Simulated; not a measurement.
# At (hcp): how the settings move a single-point run

Aim: see which settings change the result for At (hcp), by how much, and at what cost.

Method: reference: DFT PBE, scalar-relativistic, plane waves, PAW.

**1. The structure to begin with**

Symmetry: P6_3/mmc, No. 194, hexagonal system. Conventional cell: a = 3.521 Å, b = 3.521 Å, c = 9.683 Å, α = 90.00°, β = 90.00°, γ = 120.00°. At (site symmetry -6m2) is surrounded by 6 At at 3.52 Å.

Coordinates:

```cif
data_structure
_symmetry_space_group_name_H-M 'P 1'
_symmetry_Int_Tables_number 1
_cell_length_a 3.5211
_cell_length_b 3.5211
_cell_length_c 9.6832
_cell_angle_alpha 90.000
_cell_angle_beta 90.000
_cell_angle_gamma 120.000
_cell_volume 103.97
loop_
_atom_site_label
_atom_site_type_symbol
_atom_site_fract_x
_atom_site_fract_y
_atom_site_fract_z
_atom_site_occupancy
At1 At 0.33333 0.66667 0.75000 1
At2 At 0.66667 0.33333 0.25000 1
```

**2. Reference**

input.yaml

```yaml
crystal:
  lattice:
    - [3.5211459789, 1.0e-10, 0.0]
    - [-1.7605729896, 3.0494018681, 0.0]
    - [0.0, 0.0, 9.6831824505]
  atoms:
    - { symbol: At, position: [0.3333333333, 0.6666666667, 0.75] }
    - { symbol: At, position: [0.6666666667, 0.3333333333, 0.25] }
basis:
  ecutwfc: 600
  ecutrho_ratio: 5
kpoints:
  mp_grid: { grid: [14, 14, 6] }
  band_path:
    path:
      - [[0.0, 0.0, 0.0], [0.5, 0.0, 0.0], [0.33333333, 0.33333333, 0.0], [0.0, 0.0, 0.0], [0.0, 0.0, 0.5], [0.5, 0.0, 0.5], [0.33333333, 0.33333333, 0.5], [0.0, 0.0, 0.5]]
      - [[0.5, 0.0, 0.5], [0.5, 0.0, 0.0]]
      - [[0.33333333, 0.33333333, 0.5], [0.33333333, 0.33333333, 0.0]]
    npoints: 14
hamiltonian:
  xc: pbe
scf:
  occupations: { method: gaussian, width: 0.05 }
  n_extra_bands: 10
output:
  forces: true
  stress: true
  eigenvalues: true
  populations: true
  dos: { projected: true, de: 0.02, nscf_kmesh: { grid: [21, 21, 9] } }
  bader: true
  write_density: true
  write_potential: true
  elf: true
  volumetric_format: npy
```

Launch:

```
> dft run input.yaml --threads 2 --pin off --max-ram 3072MiB --backend cpu --events-out ev --progress --plain --runs-dir out
```

Excerpt of the output:

```text
[...]
Basis set: ecut = 600 eV, 3417 PW (Γ), exchange–correlation on 64×64×180 points (8 copies of the dense FFT grid, shifted against one another)
[...]
k-points: 96 of 1176
[...]
SCF iter   1: F=—  HF=-35508.935717 eV  |F-HF|=—  |Δ(HF+E_count)|=         —  Δρ=1.06e-2  dr2=1.41e-1  ethr=3.10e-3  ⟨swp⟩=6.5  Hψ=14802  notcnv=0  defer=81
preconditioner: auto → LDOS  [metal: Δε(μ)=0.011 eV  Ē_g=13.338 eV  σ=0.050 eV  W_gap=0.12  n_scr=24 (ndim 8)  ℏωp=13.6 eV  f_vac=0.304  D(μ)=1.54/eV (n_scr^D=4)  β→1.0]
SCF iter   2: F=—  HF=-35508.881790 eV  |F-HF|=—  |Δ(HF+E_count)|=   5.39e-2  Δρ=2.50e-3  dr2=3.49e-3  ethr=2.83e-4  ⟨swp⟩=3.1  Hψ=6179  notcnv=0  defer=387
[...]
SCF iter   5: F=—  HF=-35508.884577 eV  |F-HF|=—  |Δ(HF+E_count)|=   5.04e-4  Δρ=4.75e-5  dr2=1.29e-6  ethr=8.87e-8  ⟨swp⟩=2.0  Hψ=4583  notcnv=0  defer=387
SCF iter   6: F=-35508.884577 eV  HF=-35508.884577 eV  |F-HF|=8.05e-9  |Δ(HF+E_count)|=   4.11e-8  Δρ=7.15e-6  dr2=3.19e-8  ethr=2.00e-10  ⟨swp⟩=17.3  Hψ=28713  notcnv=0
[...]
SCF converged after 6 iterations
Free energy (F): -35508.884577 eV
[...]
E sigma→0 (E₀):  -35508.883617 eV
[...]
Fermi energy:    5.883235 eV
[...]
  P = ⅓ Tr σ = 0.0016 GPa (0.016 kbar)
[...]
```

Run time: 55 s. Hardware: 2 threads of Intel Xeon Platinum 8488C (Sapphire Rapids), shared host; peak memory 1.1 GiB.

**3. Again, with xc rpbe**

input.yaml

```yaml
crystal:
  lattice:
    - [3.521145978894, 1.366026042356e-10, 0.0]
    - [-1.760572989565, 3.049401868087, 0.0]
    - [0.0, 0.0, 9.6831824505]
  atoms:
    - { symbol: At, position: [0.3333333333333, 0.6666666666667, 0.75] }
    - { symbol: At, position: [0.6666666666667, 0.3333333333333, 0.25] }
basis:
  ecutwfc: 600
  ecutrho_ratio: 5
kpoints:
  mp_grid: { grid: [14, 14, 6] }
hamiltonian:
  xc: rpbe
scf:
  occupations: { method: gaussian, width: 0.05 }
output:
  forces: true
  stress: true
```

Launch:

```
> dft run input.yaml --threads 2 --pin off --max-ram 3072MiB --backend cpu --events-out ev --progress --plain --runs-dir out
```

Standard output, cut to the lines that bear on the results:

```text
Warning: basis.ecutwfc = 600 eV is below the records' recommended 620 eV, and the density's cutoff is lower with it unless basis.ecutrho_ratio is high enough to keep the records' density cutoff: compare with a run at a higher cutoff
Warning: RAYON_NUM_THREADS=2 ignored (pool sized by the plan → 2); use --threads N
[...]
Pseudopotentials: kind: paw
Pseudopotential: At, paw, valence charge 25, recommended cutoff 620 eV (normal), At.paw
Functional definition: RPBE
[...]
Crystal: 2 atoms, lattice volume = 103.972 Å³
Basis set: ecut = 600 eV, 3417 PW (Γ), exchange–correlation on 64×64×180 points (8 copies of the dense FFT grid, shifted against one another)
Bands: 29, of which v1, the nominal top of the filled ones, is band 25 counted from 1 (24 counted from 0)
Symmetry: 24 space group operations
Space group: P63/mmc (ITA 194), of the structure as read, at distance tolerance 4.7e-5 Å
k-points: 96 of 1176
[...]
SCF iter   1: F=—  HF=-35541.793696 eV  |F-HF|=—  |Δ(HF+E_count)|=         —  Δρ=1.08e-2  dr2=1.37e-1  ethr=3.10e-3  ⟨swp⟩=6.4  Hψ=11500  notcnv=0
[...]
SCF iter   6: F=-35541.752079 eV  HF=-35541.752079 eV  |F-HF|=3.96e-8  |Δ(HF+E_count)|=   7.79e-7  Δρ=8.56e-6  dr2=4.45e-8  ethr=2.00e-10  ⟨swp⟩=3.9  Hψ=13307  notcnv=0
[...]
SCF converged after 6 iterations
Free energy (F): -35541.752079 eV
[...]
E sigma→0 (E₀):  -35541.751116 eV
Entropy (-TS):   -0.001927 eV (-0.964 meV/atom)
Fermi energy:    5.998866 eV
[...]
--- Forces (eV/Å), atoms counted from 1 ---
  atom   1  At     0.00000000     0.00000000     0.00000000
  atom   2  At    -0.00000000    -0.00000000     0.00000000
[...]
--- Stress (GPa, compression-positive) ---
        1.131202       0.000000       0.000000
        0.000000       1.131202       0.000000
        0.000000       0.000000       0.565664
  P = ⅓ Tr σ = 0.9427 GPa (9.427 kbar)
```

Run time: 12 s. Hardware: 2 threads of Intel Xeon Platinum 8488C (Sapphire Rapids), shared host; peak memory 0.69 GiB.

Total energies don't compare across a change of functional; the pressure goes from 0.0 to 0.9 GPa. The cutoff is under what these potentials recommend, as the log warns, so basis error is mixed in.

**4. Changing settings: starting moments, dr2_threshold 1.0e-08, spin_polarized true**

input.yaml

```yaml
crystal:
  lattice:
    - [3.521145978894, 1.366026042356e-10, 0.0]
    - [-1.760572989565, 3.049401868087, 0.0]
    - [0.0, 0.0, 9.6831824505]
  atoms:
    - { symbol: At, position: [0.3333333333333, 0.6666666666667, 0.75], spin: 0.2 }
    - { symbol: At, position: [0.6666666666667, 0.3333333333333, 0.25], spin: 0.2 }
basis:
  ecutwfc: 600
  ecutrho_ratio: 5
kpoints:
  mp_grid: { grid: [14, 14, 6] }
hamiltonian:
  xc: pbe
scf:
  occupations: { method: gaussian, width: 0.05 }
  convergence: { dr2_threshold: 1.0e-08 }
output:
  forces: true
  stress: true
magnetization:
  spin_polarized: true
```

Launch:

```
> dft run input.yaml --threads 2 --pin off --max-ram 3072MiB --backend cpu --events-out ev --progress --plain --runs-dir out
```

Standard output, cut to the lines that bear on the results:

```text
Warning: basis.ecutwfc = 600 eV is below the records' recommended 620 eV, and the density's cutoff is lower with it unless basis.ecutrho_ratio is high enough to keep the records' density cutoff: compare with a run at a higher cutoff
Warning: output.stress: scf.convergence.dr2_threshold = 1e-8 eV is looser than the 2e-10 eV advised for a printed stress (1e-10 eV for each atom of the cell: 2). What an SCF threshold leaves in a stress goes as its square root, and in the free energy as the threshold itself, and one [...]
Warning: RAYON_NUM_THREADS=2 ignored (pool sized by the plan → 2); use --threads N
[...]
[... 2 set-up lines as earlier in the session ...]
Functional definition: PBE
[...]
Crystal: 2 atoms, lattice volume = 103.972 Å³
Basis set: ecut = 600 eV, 3417 PW (Γ), exchange–correlation on 64×64×180 points (8 copies of the dense FFT grid, shifted against one another)
Bands: 31, of which v1, the nominal top of the filled ones, is band 25 counted from 1 (24 counted from 0)
[... 2 set-up lines as earlier in the session ...]
Magnetic group: BNS 194.263 (UNI 1493), of the structure as read, at distance tolerance 4.7e-5 Å
[...]
SCF iter  13: F=-35508.884577 eV  HF=-35508.884577 eV  |F-HF|=1.46e-11  |Δ(HF+E_count)|=  1.75e-10  Δρ=2.87e-8 (↑2.80e-8 ↓2.87e-8)  dr2=5.97e-14  dr2_m=7.36e-13  M=0.000 μB ∫|m|=0.000 μB  ethr=1.00e-12  ⟨swp⟩=3.0  Hψ=12764  notcnv=0
[...]
WARN: the starting moments were not kept: the SCF closed with an absolute magnetisation of 1.3e-6 μB, where they sum to 0.4 μB in size (2 sites). That is at most 0.1 of that sum. Measured as dr2_m measures the in/out step, that magnetisation stands 1.1e-13 eV from none, at or under the [...]
SCF converged after 13 iterations
Magnetization: 0.0000 μB (25.0000 up, 25.0000 down)
Absolute magnetization: 0.0000 μB (∫|ρ↑−ρ↓|, with the PAW one-centre terms)
Spin contamination: 0.0000 ħ² per cell (⟨S²⟩ above its minimum at these occupations)
Per-site moments (μB) at R_I (Å): [(2.8802206615761805e-7, 1.4524727162936968), (2.8802206616704505e-7, 1.4524727162936968)]
Free energy (F): -35508.884577 eV
[...]
E sigma→0 (E₀):  -35508.883617 eV
Entropy (-TS):   -0.001919 eV (-0.959 meV/atom)
Fermi energy:    5.883133 eV
[...]
--- Forces (eV/Å), atoms counted from 1 ---
  atom   1  At     0.00000000     0.00000000     0.00000000
  atom   2  At    -0.00000000    -0.00000000     0.00000000
[...]
--- Stress (GPa, compression-positive) ---
        0.012789      -0.000000       0.000000
        0.000000       0.012789       0.000000
        0.000000       0.000000      -0.021192
  P = ⅓ Tr σ = 0.0015 GPa (0.015 kbar)
```

Run time: 36 s. Hardware: 2 threads of Intel Xeon Platinum 8488C (Sapphire Rapids), shared host; peak memory 0.93 GiB.

With the changed convergence setting and spin polarisation the energy stays within 0.5 meV/atom: no moment survives, so both runs end on the same non-magnetic state.

**5. Variant: preconditioner local_kerker**

input.yaml

```yaml
crystal:
  lattice:
    - [3.521145978894, 1.366026042356e-10, 0.0]
    - [-1.760572989565, 3.049401868087, 0.0]
    - [0.0, 0.0, 9.6831824505]
  atoms:
    - { symbol: At, position: [0.3333333333333, 0.6666666666667, 0.75] }
    - { symbol: At, position: [0.6666666666667, 0.3333333333333, 0.25] }
basis:
  ecutwfc: 600
  ecutrho_ratio: 5
kpoints:
  mp_grid: { grid: [14, 14, 6] }
hamiltonian:
  xc: pbe
scf:
  occupations: { method: gaussian, width: 0.05 }
  mixing: { preconditioner: local_kerker }
output:
  forces: true
  stress: true
```

Launch:

```
> dft run input.yaml --threads 2 --pin off --max-ram 3072MiB --backend cpu --events-out ev --progress --plain --runs-dir out
```

Standard output, cut to the lines that bear on the results:

```text
Warning: basis.ecutwfc = 600 eV is below the records' recommended 620 eV, and the density's cutoff is lower with it unless basis.ecutrho_ratio is high enough to keep the records' density cutoff: compare with a run at a higher cutoff
Warning: RAYON_NUM_THREADS=2 ignored (pool sized by the plan → 2); use --threads N
[...]
[... 3 set-up lines as earlier in the session ...]
[...]
Crystal: 2 atoms, lattice volume = 103.972 Å³
Basis set: ecut = 600 eV, 3417 PW (Γ), exchange–correlation on 64×64×180 points (8 copies of the dense FFT grid, shifted against one another)
Bands: 29, of which v1, the nominal top of the filled ones, is band 25 counted from 1 (24 counted from 0)
[... 2 set-up lines as earlier in the session ...]
k-points: 96 of 1176
[...]
SCF iter   1: F=—  HF=-35508.935293 eV  |F-HF|=—  |Δ(HF+E_count)|=         —  Δρ=1.06e-2  dr2=1.42e-1  ethr=3.10e-3  ⟨swp⟩=6.2  Hψ=11438  notcnv=0
[...]
SCF iter   6: F=-35508.884577 eV  HF=-35508.884577 eV  |F-HF|=3.14e-8  |Δ(HF+E_count)|=   1.64e-7  Δρ=6.39e-6  dr2=4.29e-8  ethr=2.00e-10  ⟨swp⟩=5.8  Hψ=12149  notcnv=0
[...]
SCF converged after 6 iterations
Free energy (F): -35508.884577 eV
[...]
E sigma→0 (E₀):  -35508.883617 eV
Entropy (-TS):   -0.001919 eV (-0.959 meV/atom)
Fermi energy:    5.883195 eV
[...]
--- Forces (eV/Å), atoms counted from 1 ---
  atom   1  At     0.00000000     0.00000000     0.00000000
  atom   2  At    -0.00000000    -0.00000000     0.00000000
[...]
--- Stress (GPa, compression-positive) ---
        0.012693       0.000000       0.000000
        0.000000       0.012693       0.000000
        0.000000       0.000000      -0.021207
  P = ⅓ Tr σ = 0.0014 GPa (0.014 kbar)
```

Wall time 9.2 s (2 threads of Intel Xeon Platinum 8488C (Sapphire Rapids), shared host); peak memory 0.68 GiB.

With the changed mixing the energy agrees within 0.5 meV/atom.

**6. Comparison**

| run | ending | energy change | pressure (GPa) | gap (eV) | force (eV/Å) | cycles | time |
| --- | --- | --- | --- | --- | --- | --- | --- |
| reference | converged | 0 | 0.0 | 0.00 | 0.00 | 6 | 55 s (other work) |
| 1: xc rpbe | converged | not comparable | 0.9 | 0.00 | 0.00 | 6 | 12 s |
| 2: starting moments, dr2_threshold 1.0e-08, spin_polarized true | converged | 0.0 meV/atom | 0.0 | 0.00 | 0.00 | 13 | 36 s |
| 3: preconditioner local_kerker | converged | 0.0 meV/atom | 0.0 | 0.00 | 0.00 | 6 | 9.2 s |

Times don't compare one to one where runs were asked for different outputs or read a saved state (see the inputs); cycles count all SCF loops of a run, searches for a lower state included, where those made up much of it.

Residual by cycle in the longest SCF loop of each run; runs are numbered as in the table. The quantity is the density residual dr2, in eV.

| cycle | reference | run 1 | run 2 | run 3 |
| --- | --- | --- | --- | --- |
| 1 | 0.141 | 0.137 | 0.14 | 0.142 |
| 2 | 0.00349 | 0.00441 | 0.0932 | 0.0527 |
| 3 | 1.8e-4 | 3.8e-4 | 0.00399 | 3.3e-4 |
| 4 | 4.4e-5 | 9.9e-5 | 7.9e-4 | 1.7e-5 |
| 5 | 1.3e-6 | 2.1e-6 | 1.9e-5 | 8.8e-7 |
| 6 | 3.2e-8 | 4.5e-8 | 2.4e-6 | 4.3e-8 |
| 8 | - | - | 1.2e-7 | - |
| 9 | - | - | 5.3e-9 | - |
| 10 | - | - | 2.0e-9 | - |
| 11 | - | - | 1.2e-8 | - |
| 12 | - | - | 8.6e-12 | - |
| 13 | - | - | 6.0e-14 | - |

What this shows: Among the runs that keep the physical model, none moves the energy noticeably. Of the variants the dearest is «starting moments, dr2_threshold 1.0e-08, spin_polarized true» (36 s), the cheapest «preconditioner local_kerker» (9.2 s), on a shared host.
